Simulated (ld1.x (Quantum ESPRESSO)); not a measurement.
**Tellurium: generating and testing a TM potential**

Aim: build the potential from the settings below, then test how well it stands in for the atom: other configurations, scattering, ghost states and the plane-wave cutoff that it needs.

Method: ld1.x (Quantum ESPRESSO) 7.5, LDA (PW92), scalar-relativistic.

## (1) The design

The settings as typed:

```
element                 : tellurium (Te, Z = 52)
type                    : norm-conserving Troullier–Martins (Kleinman–Bylander form)
frozen core             : [Kr]
valence charge          : 16
reference configuration : 4d10 5s2 5p4
partial waves           : 5s (bound): rc 1.40 bohr; 5p (bound): rc 1.55 bohr; 4d (bound): rc 1.20 bohr
local potential         : the d channel
core correction         : Bessel-smoothed model core inside 0.55 bohr
```

An earlier all-electron run gives the scale for the radii.

All-electron outer shells of the reference configuration (LDA (PW92), scalar-relativistic, ld1.x):

```
shell  level (eV)  outermost node (bohr)  outermost maximum (bohr)
   4s     -163.99                   0.38                      0.70
   4p     -114.20                   0.38                      0.74
   4d      -41.70                   0.36                      0.81
   5s      -15.36                   0.91                      1.77
   5p       -6.11                   1.00                      2.17
```

## (2) Generating the potential

Contents of Te.in:

```
 &input
   title='Te', zed=52., rel=1, dft='PW', iswitch=3,
   config='[Kr] 4d10 5s2 5p4',
   nld=3, rlderiv=1.70, eminld=-5.0, emaxld=5.0, deld=0.02
 /
 &inputp
   pseudotype=2, tm=.true., lloc=2,
   nlcc=.true., new_core_ps=.true., rcore=0.55,
   file_pseudopw='Te.UPF', file_wfcaegen='ae.wfc', file_wfcncgen='nc.wfc', file_beta='beta', file_chi='chi'
 /
3
5S  1  0   2.00   0.00  1.40  1.40  0.0
5P  2  1   4.00   0.00  1.55  1.55  0.0
4D  3  2  10.00   0.00  1.20  1.20  0.0
 &test
   configts(1)='4d10 5s2 5p4'
 /
```

Started as:

```sh
$ ld1.x < Te.in > Te.out
```

Output in Te.out (without the banner and most projector matrices):

```text
     Program LD1 v.7.5
     --------------------------- All-electron run ----------------------------

     Te
     scalar relativistic calculation

     atomic number is 52.00
     dft =PW   lsd =0 sic =0 latt =0  beta=0.20 tr2=1.0E-14
     Exchange-correlation= PW
                           (   1   4   0   0   0   0   0)
     mesh =1245 r(mesh) =  99.36066 a.u. xmin = -7.00 dx = 0.01250
     1 Ry =  13.60569312 eV, c = 137.03599908

     n l     nl                  e(Ry)          e(Ha)          e(eV)
     1 0     1S 1( 2.00)     -2322.0749     -1161.0374    -31593.4379
     2 0     2S 1( 2.00)      -356.1607      -178.0804     -4845.8134
     2 1     2P 1( 6.00)      -319.9065      -159.9533     -4352.5498
     3 0     3S 1( 2.00)       -70.8393       -35.4197      -963.8184
     3 1     3P 1( 6.00)       -59.0535       -29.5268      -803.4642
     4 0     4S 1( 2.00)       -12.0534        -6.0267      -163.9953
     4 1     4P 1( 6.00)        -8.3933        -4.1967      -114.1969
     3 2     3D 1(10.00)       -41.1810       -20.5905      -560.2962
     4 2     4D 1(10.00)        -3.0649        -1.5325       -41.7006
     5 0     5S 1( 2.00)        -1.1288        -0.5644       -15.3576
     5 1     5P 1( 4.00)        -0.4492        -0.2246        -6.1111

     final scf error:  9.6E-15 reached in  36 iterations

     Etot =  -13577.696645 Ry,   -6788.848323 Ha, -184733.973871 eV

     Ekin =   14222.642565 Ry,    7111.321283 Ha,  193508.910144 eV
     Encl =  -32856.295653 Ry,  -16428.147827 Ha, -447032.675818 eV
     Eh   =    5395.634599 Ry,    2697.817299 Ha,   73411.348555 eV
     Exc  =    -339.678156 Ry,    -169.839078 Ha,   -4621.556751 eV

     normalization and overlap integrals

     s(1S/1S) =  1.000000  <r> =   0.0278  <r2> =    0.0010  r(max) =   0.0181
     s(2S/2S) =  1.000000  <r> =   0.1200  <r2> =    0.0170  r(max) =   0.1014
     s(2P/2P) =  1.000000  <r> =   0.1048  <r2> =    0.0134  r(max) =   0.0810
     s(3S/3S) =  1.000000  <r> =   0.3226  <r2> =    0.1190  r(max) =   0.2934
     s(3P/3P) =  1.000000  <r> =   0.3206  <r2> =    0.1192  r(max) =   0.2861
     s(4S/4S) =  1.000000  <r> =   0.7647  <r2> =    0.6613  r(max) =   0.7038
     s(4P/4P) =  1.000000  <r> =   0.8213  <r2> =    0.7700  r(max) =   0.7399
     s(3D/3D) =  1.000000  <r> =   0.2970  <r2> =    0.1045  r(max) =   0.2372
     s(4D/4D) =  1.000000  <r> =   0.9732  <r2> =    1.1146  r(max) =   0.8076
     s(5S/5S) =  1.000000  <r> =   2.0760  <r2> =    4.9007  r(max) =   1.7749
     s(5P/5P) =  1.000000  <r> =   2.6628  <r2> =    8.2316  r(max) =   2.1679

     ------------------------ End of All-electron run ------------------------

     --------------------- Generating NC pseudopotential ---------------------

      Generating local pot.: lloc=2, matching radius rcloc =   1.2000

      Computing core charge for nlcc:

       r > 0.56 : true rho core
      Core charge pseudized with two Bessel functions
      Integrated core pseudo-charge :  17.88

      Wfc   5S  rcut= 1.417  Using Troullier-Martins method

      Wfc   5P  rcut= 1.566  Using Troullier-Martins method

     ------------------- End of pseudopotential generation -------------------

     [... the all-electron block is printed once more ...]


     Computing logarithmic derivative in   1.69898
     Computing logarithmic derivative in   1.69898
     Computing the partial wave expansion
     R is outside the sphere for l=    0 j= 0.00
     R is outside the sphere for l=    1 j= 0.00
       no projector for channel:   2

     ---------------------- Testing the pseudopotential ----------------------

     Te
     scalar relativistic calculation

     atomic number is 52.00   valence charge is 16.00
     dft =PW   lsd =0 sic =0 latt =0  beta=0.20 tr2=1.0E-14
     mesh =1245 r(mesh) =  99.36066 xmin = -7.00 dx = 0.01250

     n l     nl             e AE (Ry)        e PS (Ry)    De AE-PS (Ry)
     3 2     4D   1(10.00)       -3.06494       -3.06498        0.00004
     1 0     5S   1( 2.00)       -1.12876       -1.12875       -0.00001
     2 1     5P   1( 4.00)       -0.44916       -0.44915       -0.00001

     eps = 3.3E-15  iter = 29

     Etot =  -13577.696645 Ry,   -6788.848323 Ha, -184733.973871 eV
     Etotps =  -249.219021 Ry,    -124.609511 Ha,   -3390.797526 eV

     Ekin =     129.634073 Ry,      64.817036 Ha,    1763.761415 eV
     Encl =    -460.425197 Ry,    -230.212599 Ha,   -6264.403943 eV
     Ehrt =     160.736548 Ry,      80.368274 Ha,    2186.932144 eV
     Ecxc =     -85.672949 Ry,     -42.836474 Ha,   -1165.639851 eV
     (Ecc =     -57.261555 Ry,     -28.630777 Ha,    -779.083138 eV)
     Epseu=       6.508504 Ry,       3.254252 Ha,      88.552709 eV

     ---------------------- End of pseudopotential test ----------------------
```

Run time: 1.8 s. Hardware: 1 thread of Neoverse-V2, shared host. This counts the later configuration tests of the new file too.

All-electron and pseudo partial waves u(r) = r·R(r), from the program's wave files:

| r (bohr) | 5s AE | 5s PS | 4d AE | 4d PS |
| --- | --- | --- | --- | --- |
| 0.078 | -0.1792 | 0.0579 | -0.2392 | 0.0055 |
| 0.155 | 0.0776 | 0.1112 | -0.5636 | 0.0409 |
| 0.232 | 0.2650 | 0.1570 | -0.5464 | 0.1264 |
| 0.310 | 0.1663 | 0.1930 | -0.2617 | 0.2688 |
| 0.388 | -0.0586 | 0.2174 | 0.1176 | 0.4535 |
| 0.465 | -0.2602 | 0.2307 | 0.4703 | 0.6511 |
| 0.542 | -0.3779 | 0.2359 | 0.7493 | 0.8336 |
| 0.620 | -0.4027 | 0.2369 | 0.9435 | 0.9786 |
| 0.698 | -0.3500 | 0.2380 | 1.0562 | 1.0706 |
| 0.775 | -0.2465 | 0.2432 | 1.1030 | 1.1095 |
| 0.852 | -0.1146 | 0.2565 | 1.1022 | 1.1053 |
| 0.930 | 0.0299 | 0.2816 | 1.0678 | 1.0691 |
| 1.008 | 0.1726 | 0.3215 | 1.0117 | 1.0120 |
| 1.085 | 0.3036 | 0.3771 | 0.9437 | 0.9438 |
| 1.162 | 0.4203 | 0.4475 | 0.8697 | 0.8697 |
| 1.240 | 0.5216 | 0.5276 | 0.7929 | 0.7929 |
| 1.318 | 0.6054 | 0.6058 | 0.7175 | 0.7175 |
| 1.395 | 0.6714 | 0.6714 | 0.6462 | 0.6462 |
| 1.472 | 0.7221 | 0.7221 | 0.5792 | 0.5792 |
| 1.550 | 0.7591 | 0.7591 | 0.5165 | 0.5165 |
| 1.628 | 0.7835 | 0.7835 | 0.4590 | 0.4590 |
| 1.705 | 0.7969 | 0.7969 | 0.4074 | 0.4074 |
| 1.782 | 0.8011 | 0.8011 | 0.3609 | 0.3609 |
| 1.860 | 0.7976 | 0.7976 | 0.3186 | 0.3186 |
| 1.938 | 0.7876 | 0.7876 | 0.2807 | 0.2807 |
| 2.015 | 0.7725 | 0.7725 | 0.2475 | 0.2475 |

(Continued in part 2 of 2.)
